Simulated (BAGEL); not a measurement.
# SeF (Selenium monofluoride): CASPT2(13,8)/aug-cc-pVTZ (density fitting with cc-pvqz-jkfit)

Aim: the energy change on altering one bond length of SeF (Selenium monofluoride) at CASPT2(13,8)/aug-cc-pVTZ (density fitting with cc-pvqz-jkfit), from 2 runs. 

The results are computed with BAGEL 1.2.2.

8 further runs of the same task are left out: 4 that didn't finish, 4 set aside as unsound or not needed.

### 1 The structure to begin with

SeF has 2 atoms, charge 0, and is taken as a doublet. SMILES: `F[Se]`. The shape is that of a PBE0-D4/def2-TZVP optimisation.

Bond lengths: F1–Se2 1.737 Å.

### 2 A single-point energy at CASPT2(13,8)/aug-cc-pVTZ (density fitting with cc-pvqz-jkfit)

File input.json:

```json
{ "bagel": [

{
  "title": "molecule",
  "basis": "aug-cc-pvtz.json",
  "df_basis": "cc-pvqz-jkfit",
  "angstrom": "true",
  "geometry": [
    { "atom": "F", "xyz": [    0.000000,    0.000000,    0.035070 ] },
    { "atom": "Se", "xyz": [    0.000000,    0.000000,    1.772540 ] }
  ]
},
{
  "title": "hf",
  "charge": 1
},
{
  "title": "casscf",
  "nstate": 1,
  "nact": 8,
  "nclosed": 15,
  "nspin": 1,
  "maxiter": 200,
  "natocc": "true"
},
{
  "title": "print",
  "file": "orbitals.molden",
  "orbitals": "true"
},
{
  "title": "smith",
  "method": "caspt2",
  "ms": "true",
  "xms": "true",
  "sssr": "true",
  "shift": 0.0,
  "ncore": 10
}

]}
```

The basis set aug-cc-pVTZ is read from a file made from the Basis Set Exchange's data (not shown).

On the command line:

```console
$ BAGEL_NUM_THREADS=1 BAGEL input.json > input.out
```

The program printed:

```text
* using 1 threads per process

  ===============================================================
  ===============================================================

  *** Geometry ***

  { "atom" : "F", "xyz" : [      0.000000,      0.000000,      0.066273 ] },
  { "atom" : "Se", "xyz" : [      0.000000,      0.000000,      3.349615 ] },

  Number of auxiliary basis functions:      324

  Since a DF basis is specified, we compute 2- and 3-index integrals:
    o Being stored without compression. Storage requirement is 0.029 GB

  Number of basis functions:      105
  Number of electrons      :       43

    * METHOD: MOLECULE                             0.16

  *** RHF ***

  === Nuclear Repulsion ===
    93.1977107317

      * DIIS with orbital gradients will be used.

  === RHF iteration (aug-cc-pvtz.json) ===
      0      -2498.72062068          0.01932969           0.04
      1      -2498.71632523          0.02424905           0.05
      2      -2498.91375706          0.00158728           0.05
      3      -2498.91587716          0.00045717           0.05
      4      -2498.91611191          0.00024071           0.05
      5      -2498.91621481          0.00007677           0.05
      6      -2498.91622058          0.00001239           0.05
      7      -2498.91622074          0.00000452           0.05
      8      -2498.91622075          0.00000074           0.05
      9      -2498.91622075          0.00000019           0.05
     10      -2498.91622075          0.00000004           0.05
     11      -2498.91622075          0.00000002           0.05
     12      -2498.91622075          0.00000001           0.05
    * SCF iteration converged.

    * Permanent dipole moment:
           (    0.000000,     0.000000,    -1.065262) a.u.

    * METHOD: HF                                   0.81

  ---------------------------
      CASSCF calculation
  ---------------------------

    * nstate   :      1
    * nclosed  :     15
    * nact     :      8
    * nvirt    :     82
  === CASSCF iteration (aug-cc-pvtz.json) ===

    * Using the second-order algorithm

      0  0     -2499.31567326     1.10e-02      0.04

      1  0     -2499.34897386     1.77e-03      0.37

      2  0     -2499.35417709     7.26e-04      0.35

      3  0     -2499.35497008     1.65e-04      0.37

      4  0     -2499.35506915     6.62e-05      0.37

      5  0     -2499.35508231     5.25e-05      0.39

      6  0     -2499.35508460     3.34e-05      0.42

      7  0     -2499.35508509     1.88e-05      0.43

      8  0     -2499.35508521     1.00e-05      0.40

      9  0     -2499.35508524     5.18e-06      0.41

     10  0     -2499.35508524     2.64e-06      0.41

     11  0     -2499.35508524     1.34e-06      0.41

     12  0     -2499.35508524     6.72e-07      0.40

     13  0     -2499.35508524     3.38e-07      0.41

     14  0     -2499.35508524     1.69e-07      0.38

     15  0     -2499.35508524     8.48e-08      0.37

     16  0     -2499.35508524     4.25e-08      0.34

     17  0     -2499.35508524     2.13e-08      0.30

     18  0     -2499.35508524     1.06e-08      0.32

     19  0     -2499.35508524     5.34e-09      0.30

    * Second-order optimization converged. *

     guess   0:   closed 111111..             open ......1.

  === FCI iteration ===

      0  0     -2499.32033869     1.62e-02      0.00
      1  0     -2499.35148822     5.08e-03      0.00
      2  0     -2499.35476076     1.46e-03      0.00
      3  0     -2499.35505910     3.44e-04      0.00
      4  0     -2499.35508223     1.23e-04      0.00
      5  0     -2499.35508502     3.54e-05      0.00
      6  0     -2499.35508524     7.89e-06      0.00
      7  0     -2499.35508524     1.42e-06      0.00
      8  0     -2499.35508524     2.07e-07      0.00
      9  0     -2499.35508524     4.00e-08      0.00
     10  0     -2499.35508524     7.68e-09      0.00
     11  0     -2499.35508524     1.45e-09      0.00
     12  0     -2499.35508524     2.18e-10      0.00
     13  0 *   -2499.35508524     3.02e-11      0.00

     * ci vector, state   0, <S^2> = 0.7500
       222222a.    -0.9887118421
       22222.a2    -0.1229270366
       2222ab2a    -0.0543060106

    * METHOD: CASSCF                               7.29

    * METHOD: PRINT                                0.03

  === SMITH program ===

    * freezing 10 orbitals

    * Approximate memory requirement for SMITH calulation per MPI process:
      o Storage requirement for T-amplitude, lambda, and residual is 0.02 GB
      o Storage requirement for MO integrals is 0.01 GB
    * Calculating and saving rdm4f

    * Zeroth order energy : state  0      -10.2072491554

    * CASPT2 iteration is performed using redundant basis

      ---- iteration ----

        0    -0.42868984     0.00888609      0.29
        1    -0.43186587     0.00111267      0.31
        2    -0.43199751     0.00022065      0.33
        3    -0.43200065     0.00003631      0.32
        4    -0.43200081     0.00000808      0.33
        5    -0.43200082     0.00000187      0.33
        6    -0.43200082     0.00000044      0.34

      -------------------

    * CASPT2 energy : state  0    -2499.7870860674
        reference weight              0.9024784936

    * METHOD: SMITH                                3.34

  ===============================================================
```

Wall time 12 s (1 thread of Arm Neoverse V1, shared host); peak memory 0.22 GiB.

### 3 The distorted shape at the same level

File caspt2.json:

```json
{ "bagel": [

{
  "title": "molecule",
  "basis": "aug-cc-pvtz.json",
  "df_basis": "cc-pvqz-jkfit",
  "angstrom": true,
  "geometry": [
    { "atom": "F", "xyz": [       0.000000,       0.000000,      -0.225560 ] },
    { "atom": "Se", "xyz": [       0.000000,       0.000000,       1.772540 ] }
  ]
},

{
  "title": "hf",
  "charge": 1
},

{
  "title": "casscf",
  "nstate": 1,
  "nact": 8,
  "nclosed": 15,
  "nspin": 1,
  "maxiter": 200,
  "natocc": true
},

{
  "title": "print",
  "file": "orbitals.molden",
  "orbitals": true
},

{
  "title": "smith",
  "method": "caspt2",
  "ms": true,
  "xms": true,
  "sssr": true,
  "shift": 0.0,
  "ncore": 10
}

]}
```

The basis set aug-cc-pVTZ is read from a file made from the Basis Set Exchange's data (not shown).

On the command line:

```console
$ BAGEL_NUM_THREADS=1 BAGEL caspt2.json > caspt2.out
```

The program printed:

```text
* using 1 threads per process

  ===============================================================
  ===============================================================

  *** Geometry ***

  { "atom" : "F", "xyz" : [      0.000000,      0.000000,     -0.426247 ] },
  { "atom" : "Se", "xyz" : [      0.000000,      0.000000,      3.349615 ] },

  Number of auxiliary basis functions:      324

  Since a DF basis is specified, we compute 2- and 3-index integrals:
    o Being stored without compression. Storage requirement is 0.029 GB

  Number of basis functions:      105
  Number of electrons      :       43

    * METHOD: MOLECULE                             0.16

  *** RHF ***

  === Nuclear Repulsion ===
    81.0411022797

      * DIIS with orbital gradients will be used.

  === RHF iteration (aug-cc-pvtz.json) ===
      0      -2498.59394219          0.02129715           0.05
      1      -2498.04468967          0.05055059           0.05
      2      -2498.84835553          0.00365409           0.05
      3      -2498.85793829          0.00110084           0.05
      4      -2498.85977507          0.00068853           0.06
      5      -2498.86088974          0.00033295           0.05
      6      -2498.86104046          0.00008853           0.05
      7      -2498.86105085          0.00001662           0.05
      8      -2498.86105100          0.00000379           0.06
      9      -2498.86105102          0.00000136           0.05
     10      -2498.86105102          0.00000034           0.05
     11      -2498.86105102          0.00000014           0.05
     12      -2498.86105102          0.00000006           0.05
     13      -2498.86105102          0.00000002           0.05
     14      -2498.86105102          0.00000001           0.06
    * SCF iteration converged.

    * Permanent dipole moment:
           (   -0.000000,     0.000000,    -1.475827) a.u.

    * METHOD: HF                                   1.05

  ---------------------------
      CASSCF calculation
  ---------------------------

    * nstate   :      1
    * nclosed  :     15
    * nact     :      8
    * nvirt    :     82
  === CASSCF iteration (aug-cc-pvtz.json) ===

    * Using the second-order algorithm

      0  0     -2499.29369675     1.09e-02      0.04

      1  0     -2499.33431393     2.35e-03      0.44

      2  0     -2499.33676102     5.87e-04      0.46

      3  0     -2499.33688186     1.49e-04      0.46

      4  0     -2499.33688770     4.14e-05      0.46

      5  0     -2499.33688803     1.33e-05      0.46

      6  0     -2499.33688805     5.08e-06      0.46

      7  0     -2499.33688806     2.23e-06      0.48

      8  0     -2499.33688806     1.07e-06      0.47

      9  0     -2499.33688806     5.32e-07      0.45

     10  0     -2499.33688806     2.70e-07      0.45

     11  0     -2499.33688806     1.38e-07      0.42

     12  0     -2499.33688806     7.08e-08      0.42

     13  0     -2499.33688806     3.64e-08      0.38

     14  0     -2499.33688806     1.87e-08      0.38

     15  0     -2499.33688806     9.63e-09      0.35

    * Second-order optimization converged. *

     guess   0:   closed 111111..             open ......1.

  === FCI iteration ===

      0  0     -2499.28642017     1.63e-02      0.00
      1  0     -2499.32880052     6.53e-03      0.00
      2  0     -2499.33611046     1.86e-03      0.00
      3  0     -2499.33674581     6.10e-04      0.00
      4  0     -2499.33684925     3.17e-04      0.00
      5  0     -2499.33688172     1.50e-04      0.00
      6  0     -2499.33688760     4.72e-05      0.00
      7  0     -2499.33688803     1.22e-05      0.00
      8  0     -2499.33688806     2.75e-06      0.00
      9  0     -2499.33688806     6.17e-07      0.00
     10  0     -2499.33688806     1.28e-07      0.00
     11  0     -2499.33688806     2.29e-08      0.00
     12  0     -2499.33688806     3.77e-09      0.00
     13  0     -2499.33688806     8.53e-10      0.00
     14  0     -2499.33688806     1.90e-10      0.00
     15  0 *   -2499.33688806     8.78e-11      0.00

     * ci vector, state   0, <S^2> = 0.7500
       222222a.    -0.9751920935
       22222.a2    -0.1917502017
       2222ab2a    -0.0636248413
       2222aa2b    -0.0535308803

    * METHOD: CASSCF                               6.74

    * METHOD: PRINT                                0.03

  === SMITH program ===

    * freezing 10 orbitals

    * Approximate memory requirement for SMITH calulation per MPI process:
      o Storage requirement for T-amplitude, lambda, and residual is 0.02 GB
      o Storage requirement for MO integrals is 0.01 GB
    * Calculating and saving rdm4f

    * Zeroth order energy : state  0       -9.7039727695

    * CASPT2 iteration is performed using redundant basis

      ---- iteration ----

        0    -0.42826766     0.00660546      0.31
        1    -0.43025944     0.00066897      0.32
        2    -0.43031460     0.00011185      0.31
        3    -0.43031540     0.00001259      0.32
        4    -0.43031542     0.00000237      0.33
        5    -0.43031542     0.00000033      0.33

      -------------------

    * CASPT2 energy : state  0    -2499.7672034807
        reference weight              0.8988753243

    * METHOD: SMITH                                3.12

  ===============================================================
```

Wall time 11 s (1 thread of Arm Neoverse V1, shared host); peak memory 0.2 GiB.

### 4 Summary of results

At CASPT2(13,8)/aug-cc-pVTZ (density fitting with cc-pvqz-jkfit), 10 core orbitals frozen:

| quantity | value |
| --- | --- |
| first shape: total energy | -2499.78709 Eh |
| distorted shape: total energy | -2499.76720 Eh |
| energy change with the F1–Se2 bond stretched from 1.737 to 1.998 Å | 0.541 eV |

With the F1–Se2 bond stretched from 1.737 to 1.998 Å the energy rises by 0.54 eV (52.2 kJ/mol). The first shape isn't relaxed at this level, so the change isn't measured from a minimum.
